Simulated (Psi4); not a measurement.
# One shape, several levels: doublet BSiH4O2F+

Aim: a comparison of 4 runs (U-wB97X/6-31G*, UBHLYP/6-31G*, UCAM-B3LYP/6-31G*, UM06-2X/6-31G*) of doublet BSiH4O2F+. 

The calculation is run with Psi4 1.11.

## Step 1: The system as given

BSiH4O2F+ has 9 atoms, charge +1, and is taken as a doublet. SMILES of the parent species: `OB(F)O[SiH3]`. The coordinates come from a PBE0-D4/def2-TZVP relaxation. This is one conformer, not always the lowest. That shape belongs to the parent species and isn't relaxed for this state.

Bond lengths: O1–B2 1.359 Å, B2–F3 1.334 Å, B2–O4 1.348 Å, O4–Si5 1.655 Å, O1–H6 0.960 Å, Si5–H7 1.480 Å, Si5–H8 1.484 Å, Si5–H9 1.484 Å. Some angles: O1–B2–F3 120.0°, O1–B2–O4 121.1°, F3–B2–O4 118.9°, B2–O4–Si5 131.9°, B2–O1–H6 113.4°, O4–Si5–H7 106.4°, O4–Si5–H8 110.2°, O4–Si5–H9 110.2°, H7–Si5–H8 110.1°, H7–Si5–H9 110.1°.

## Step 2: Energy and gradient at U-wB97X/6-31G(d) (spherical functions) (run 1)

job.in reads:

```
memory 2.2 GB

molecule {
  1 2
  O     -3.05020694     1.05201053     0.74455209
  B     -0.74719771     2.18660210     0.66650640
  F     -0.52402105     4.63134079     1.24325082
  O      1.33962685     0.88231313     0.01171630
  Si     1.76538215    -2.10685566    -0.80313360
  H     -4.38888892     2.17299607     1.23606986
  H      4.50113866    -2.40732211    -1.30561178
  H      0.29196269    -2.69777302    -3.11389071
  H      0.97925608    -3.80023924     1.28841527
  units au
  symmetry c1
}

set {
  reference            uks
  puream               true
  e_convergence        1e-09
  d_convergence        1e-08
  scf_type             pk
  dft_radial_points    99
  dft_spherical_points 590
  maxiter              100
}

energy_value, wavefunction = gradient('wb97x/6-31G*', return_wfn=True)
oeprop(wavefunction, 'QUADRUPOLE', 'LOWDIN_CHARGES', 'MULLIKEN_CHARGES')
print_variables()
```

Command:

```console
psi4 -i job.in -o job.out -n 1
```

job.out:

```text
[...]
  Running in c1 symmetry.
[...]
  Nuclear repulsion =  222.106224998276275
[...]
  Multiplicity = 2
[...]
  Nalpha       = 24
  Nbeta        = 23
[...]
    Number of basis functions: 82
[...]
   @UKS iter   1:  -566.49390094480907   -3.52650e-01   8.64306e-03 ADIIS/DIIS
[...]
   @UKS iter  20:  -566.70789265845735   -6.59384e-12   9.32347e-09 DIIS
[...]
   @S^2 Observed:                7.620605038E-01
[...]
  @UKS Final Energy:  -566.70789265845735
   => Energetics <=
    Nuclear Repulsion Energy =            222.1062249982762751
    One-Electron Energy =               -1214.1241468535690728
    Two-Electron Energy =                 464.6391598522570803
    DFT Exchange-Correlation Energy =     -39.3291306554216504
    Empirical Dispersion Energy =           0.0000000000000000
    VV10 Nonlocal Energy =                  0.0000000000000000
    Total Energy =                       -566.7078926584573537
[...]
  -Total Gradient:
     Atom            X                  Y                   Z
    ------   -----------------  -----------------  -----------------
       1       -0.024497671031     0.014119915223     0.007372287098
       2        0.054978836815    -0.059429154500    -0.023516704317
       3       -0.004739604748     0.017793277542     0.005191009301
       4       -0.023252591499     0.022060699615     0.009226840642
       5       -0.047285706338     0.010848710882     0.009952086517
       6        0.010182503880    -0.006919594103    -0.003324759218
       7        0.005778344735    -0.001534576077    -0.001253513163
       8        0.015337174862    -0.000025430443     0.004358902662
       9        0.013403321689     0.003054227063    -0.007999163923
[...]
 Multipole Moments:
 ------------------------------------------------------------------------------------
     Multipole            Electronic (a.u.)      Nuclear  (a.u.)        Total (a.u.)
 ------------------------------------------------------------------------------------
 L = 1.  Multiply by 2.5417464519 to convert [e a0] to [Debye]
 Dipole X            :         -1.3734848            1.2854045           -0.0880803
 Dipole Y            :          5.8143597           -7.5942871           -1.7799275
 Dipole Z            :          1.6699888           -2.1025089           -0.4325201
 Magnitude           :                                                    1.8338412
 L = 2.  Multiply by 1.3450342976 to convert [e a0^2] to [Debye ang]
 Quadrupole XX       :       -195.7716599          177.9560143          -17.8156456
 Quadrupole XY       :        119.7610982         -126.0131555           -6.2520574
[...]
  Mulliken Charges: (a.u.)
   Center  Symbol    Alpha    Beta     Spin     Total
       1     O     4.33783  4.17520  0.16263 -0.51303
       2     B     2.12745  2.17846 -0.05101  0.69410
       3     F     4.61199  4.60939  0.00260 -0.22138
       4     O     4.39219  3.91238  0.47980 -0.30457
       5    SI     6.67746  6.69894 -0.02148  0.62360
       6     H     0.24909  0.25382 -0.00473  0.49710
       7     H     0.48770  0.49316 -0.00545  0.01914
       8     H     0.55826  0.33905  0.21922  0.10269
       9     H     0.55803  0.33961  0.21842  0.10236
   Total alpha = 24.00000, Total beta = 23.00000, Total charge =  1.00000
[...]
```

It took 42 s on 1 thread of Intel Xeon Platinum 8488C (Sapphire Rapids), shared host; peak memory 1.3 GiB.

## Step 3: A single-point energy at UBHLYP/6-31G(d) (spherical functions) (run 2)

input.in reads:

```
memory 2200 MB

molecule mol {
  1 2
  O
  B 1 r2
  F 2 r3 1 a3
  O 2 r4 3 a4 1 d4
  Si 4 r5 2 a5 3 d5
  H 1 r6 2 a6 3 d6
  H 5 r7 4 a7 2 d7
  H 5 r8 7 a8 4 d8
  H 5 r9 7 a9 8 d9

  r2 = 1.359197
  r3 = 1.334449
  a3 = 120.04275
  r4 = 1.34756
  a4 = 118.87028
  d4 = 179.99096
  r5 = 1.654927
  a5 = 131.9216
  d5 = 179.99385
  r6 = 0.95988
  a6 = 113.38885
  d6 = -0.01857
  r7 = 1.480479
  a7 = 106.41385
  d7 = -179.93199
  r8 = 1.483561
  a8 = 110.07506
  d8 = 119.35462
  r9 = 1.483596
  a9 = 110.07877
  d9 = 121.28219
  symmetry c1
}

set globals {
  reference uks
  puream true
  e_convergence 1e-09
  d_convergence 1e-08
  scf_type pk
  dft_radial_points 99
  dft_spherical_points 590
  maxiter 100
}

e_tot, wfn = energy("bhhlyp/6-31G*", return_wfn=True)
oeprop(wfn, "MULLIKEN_CHARGES", "LOWDIN_CHARGES", "WIBERG_LOWDIN_INDICES")
```

Command:

```console
psi4 input.in input.out -n 1
```

input.out (excerpt; [...] marks lines left out):

```text
[...]
  Running in c1 symmetry.
[...]
  Nuclear repulsion =  222.106215647762497
[...]
  Multiplicity = 2
[...]
  Nalpha       = 24
  Nbeta        = 23
[...]
    Number of basis functions: 82
[...]
   @UKS iter   1:  -566.45709427577447   -2.58613e-01   8.58811e-03 DIIS/ADIIS
[...]
   @UKS iter  18:  -566.66593450532253   -3.97904e-12   9.25917e-09 DIIS
[...]
   @S^2 Observed:                7.708928908E-01
[...]
  @UKS Final Energy:  -566.66593450532253
   => Energetics <=
    Nuclear Repulsion Energy =            222.1062156477624967
    One-Electron Energy =               -1214.1328096067127262
    Two-Electron Energy =                 453.1874461038796653
    DFT Exchange-Correlation Energy =     -27.8267866502519503
    Empirical Dispersion Energy =           0.0000000000000000
    VV10 Nonlocal Energy =                  0.0000000000000000
    Total Energy =                       -566.6659345053225252
[...]
 Multipole Moments:
 ------------------------------------------------------------------------------------
     Multipole            Electronic (a.u.)      Nuclear  (a.u.)        Total (a.u.)
 ------------------------------------------------------------------------------------
 L = 1.  Multiply by 2.5417464519 to convert [e a0] to [Debye]
 Dipole X            :         -0.0010078            0.0000856           -0.0009221
 Dipole Y            :         -6.0254896            7.6924660            1.6669764
 Dipole Z            :          1.3290765           -2.1382136           -0.8091370
 Magnitude           :                                                    1.8529744
[...]
  Mulliken Charges: (a.u.)
   Center  Symbol    Alpha    Beta     Spin     Total
       1     O     4.36048  4.21280  0.14768 -0.57328
       2     B     2.06470  2.12735 -0.06265  0.80795
       3     F     4.63511  4.63355  0.00156 -0.26867
       4     O     4.43705  3.91150  0.52555 -0.34855
       5    SI     6.61719  6.69600 -0.07881  0.68681
       6     H     0.24336  0.24876 -0.00540  0.50788
       7     H     0.49218  0.50054 -0.00836  0.00728
       8     H     0.57510  0.33445  0.24065  0.09046
       9     H     0.57483  0.33505  0.23978  0.09012
   Total alpha = 24.00000, Total beta = 23.00000, Total charge =  1.00000
[...]
```

Wall time 26 s (1 thread of Intel Xeon Platinum 8488C (Sapphire Rapids), shared host); peak memory 1.3 GiB.

## Step 4: Energy and gradient at UCAM-B3LYP/6-31G(d) (spherical functions) (run 3)

input.inp reads:

```
memory 2.2 GB

molecule m {
  1 2
  O     -1.614100     0.556700     0.394000
  B     -0.395400     1.157100     0.352700
  F     -0.277300     2.450800     0.657900
  O      0.708900     0.466900     0.006200
  Si     0.934200    -1.114900    -0.425000
  H     -2.322500     1.149900     0.654100
  H      2.381900    -1.273900    -0.690900
  H      0.154500    -1.427600    -1.647800
  H      0.518200    -2.011000     0.681800
  symmetry c1
}

set {
  basis 6-31G*
  reference uks
  puream true
  e_convergence 1e-09
  d_convergence 1e-08
  scf_type pk
  dft_radial_points 99
  dft_spherical_points 590
  maxiter 100
}

E, wfn = gradient("cam-b3lyp", return_wfn=True)
oeprop(wfn, "DIPOLE", "MULLIKEN_CHARGES", "LOWDIN_CHARGES")
```

Command:

```console
psi4 input.inp input.out -n 1
```

input.out (excerpt; [...] marks lines left out):

```text
[...]
  Running in c1 symmetry.
[...]
  Nuclear repulsion =  222.106225101530924
[...]
  Multiplicity = 2
[...]
  Nalpha       = 24
  Nbeta        = 23
[...]
    Number of basis functions: 82
[...]
   @UKS iter   1:  -566.47010009119788   -2.09789e-01   9.20347e-03 DIIS/ADIIS
[...]
   @UKS iter  17:  -566.70273998625396   -5.91172e-12   7.22975e-09 DIIS
[...]
   @S^2 Observed:                7.633716019E-01
[...]
  @UKS Final Energy:  -566.70273998625396
   => Energetics <=
    Nuclear Repulsion Energy =            222.1062251015309243
    One-Electron Energy =               -1214.1702951547886187
    Two-Electron Energy =                 465.5679149010198898
    DFT Exchange-Correlation Energy =     -40.2065848340162901
    Empirical Dispersion Energy =           0.0000000000000000
    VV10 Nonlocal Energy =                  0.0000000000000000
    Total Energy =                       -566.7027399862540733
[...]
  -Total Gradient:
     Atom            X                  Y                   Z
    ------   -----------------  -----------------  -----------------
       1       -0.026575418685     0.013766519646     0.007610588354
       2        0.047239681461    -0.059759286313    -0.022380611336
       3       -0.003419157807     0.023012431063     0.006289570184
       4       -0.016983049141     0.021546777711     0.008108854031
       5       -0.047255910919     0.006326241264     0.008813202014
       6        0.012467864199    -0.008366864521    -0.004046942453
       7        0.006095725289    -0.001366168175    -0.001260543995
       8        0.015220774617     0.000825828146     0.004928512908
       9        0.013189558462     0.004057294494    -0.008048848948
[...]
 Multipole Moments:
 ------------------------------------------------------------------------------------
[...]
```

Run time: 42 s. Hardware: 1 thread of Intel Xeon Platinum 8488C (Sapphire Rapids), shared host; peak memory 1.3 GiB.

## Step 5: A single-point energy at UM06-2X/6-31G(d) (spherical functions) (run 4)

bfh4o2si.xyz reads:

```xyz
9
BFH4O2Si
O     -1.614100     0.556700     0.394000
B     -0.395400     1.157100     0.352700
F     -0.277300     2.450800     0.657900
O      0.708900     0.466900     0.006200
Si     0.934200    -1.114900    -0.425000
H     -2.322500     1.149900     0.654100
H      2.381900    -1.273900    -0.690900
H      0.154500    -1.427600    -1.647800
H      0.518200    -2.011000     0.681800
```

run.py reads:

```python
import numpy as np
from ase.calculators.psi4 import Psi4
from ase.io import read

mol = read('bfh4o2si.xyz')
calc = Psi4(atoms=mol, method='m06-2x', basis='6-31G*', memory='2200MB', num_threads=1, charge=1, multiplicity=2, label='bfh4o2si', reference='uks')
calc.psi4.set_options({'puream': True, 'e_convergence': 1e-09, 'd_convergence': 1e-08, 'scf_type': 'pk', 'dft_radial_points': 99, 'dft_spherical_points': 590, 'maxiter': 100})
mol.calc = calc

print(f'energy: {mol.get_potential_energy():.6f} eV')
```

Command:

```console
python run.py
```

bfh4o2si.dat:

```text
[...]
  Running in c1 symmetry.
[...]
  Nuclear repulsion =  222.106225101530924
[...]
  Multiplicity = 2
[...]
  Nalpha       = 24
  Nbeta        = 23
[...]
    Number of basis functions: 82
[...]
   @UKS iter   1:  -566.48050997520249   -2.27097e-01   7.79243e-03 DIIS/ADIIS
[...]
   @UKS iter  20:  -566.65537553280001   -9.39053e-11   7.58566e-09 DIIS
[...]
   @S^2 Observed:                7.638889439E-01
[...]
    Orbital Energies [Eh]
    ---------------------
    Alpha Occupied:
       1A    -67.282355     2A    -25.432136     3A    -19.958007
       4A    -19.885372     5A     -7.364455     6A     -5.832043
       7A     -4.140789     8A     -4.140607     9A     -4.136932
      10A     -1.529514    11A     -1.440730    12A     -1.376095
      13A     -0.950478    14A     -0.876939    15A     -0.816886
      16A     -0.806037    17A     -0.795699    18A     -0.736599
      19A     -0.715957    20A     -0.711703    21A     -0.676032
      22A     -0.661553    23A     -0.653625    24A     -0.633079
    Alpha Virtual:
      25A     -0.170118    26A     -0.113684    27A     -0.102617
[...]
  @UKS Final Energy:  -566.65537553280001
   => Energetics <=
    Nuclear Repulsion Energy =            222.1062251015309243
    One-Electron Energy =               -1214.2100528720075090
    Two-Electron Energy =                 451.1707190220121220
    DFT Exchange-Correlation Energy =     -25.7222667843356589
    Empirical Dispersion Energy =           0.0000000000000000
    VV10 Nonlocal Energy =                  0.0000000000000000
    Total Energy =                       -566.6553755328000079
[...]
 Multipole Moments:
 ------------------------------------------------------------------------------------
     Multipole            Electronic (a.u.)      Nuclear  (a.u.)        Total (a.u.)
 ------------------------------------------------------------------------------------
 L = 1.  Multiply by 2.5417464519 to convert [e a0] to [Debye]
 Dipole X            :         -1.3337514            1.2854045           -0.0483470
 Dipole Y            :          5.6461832           -7.5942871           -1.9481039
 Dipole Z            :          1.6212929           -2.1025089           -0.4812160
 Magnitude           :                                                    2.0072407
[...]
```

The script printed:

```text
energy: -15419.478166 eV
```

Run time: 63 s. Hardware: 1 thread of Intel Xeon Platinum 8488C (Sapphire Rapids), shared host; peak memory 1.5 GiB.

## Step 6: The series

```tsv
run	level	task	energy (Eh)	HOMO energy (eV)	LUMO energy (eV)	⟨S²⟩	wall time
1	U-wB97X/6-31G* (spherical functions)	gradient	-566.707893	-17.75	-11.84	0.762	42 s
2	UBHLYP/6-31G* (spherical functions)	energy	-566.665935	-16.75	-12.86	0.771	26 s
3	UCAM-B3LYP/6-31G* (spherical functions)	gradient	-566.702740	-16.74	-12.63	0.763	42 s
4	UM06-2X/6-31G* (spherical functions)	energy	-566.655376	-16.75	-13.02	0.764	63 s
```

## Step 7: Outcome

```
                                 quantity          value
                      run 4: total energy  -566.65538 Eh
run 4: HOMO energy (highest over α and β)      -16.75 eV
 run 4: LUMO energy (lowest over α and β)      -13.02 eV
                              run 4: ⟨S²⟩          0.764
```

Totals of different functionals can't be ranked against each other. All runs together took 2.9 min, the longest 63 s.
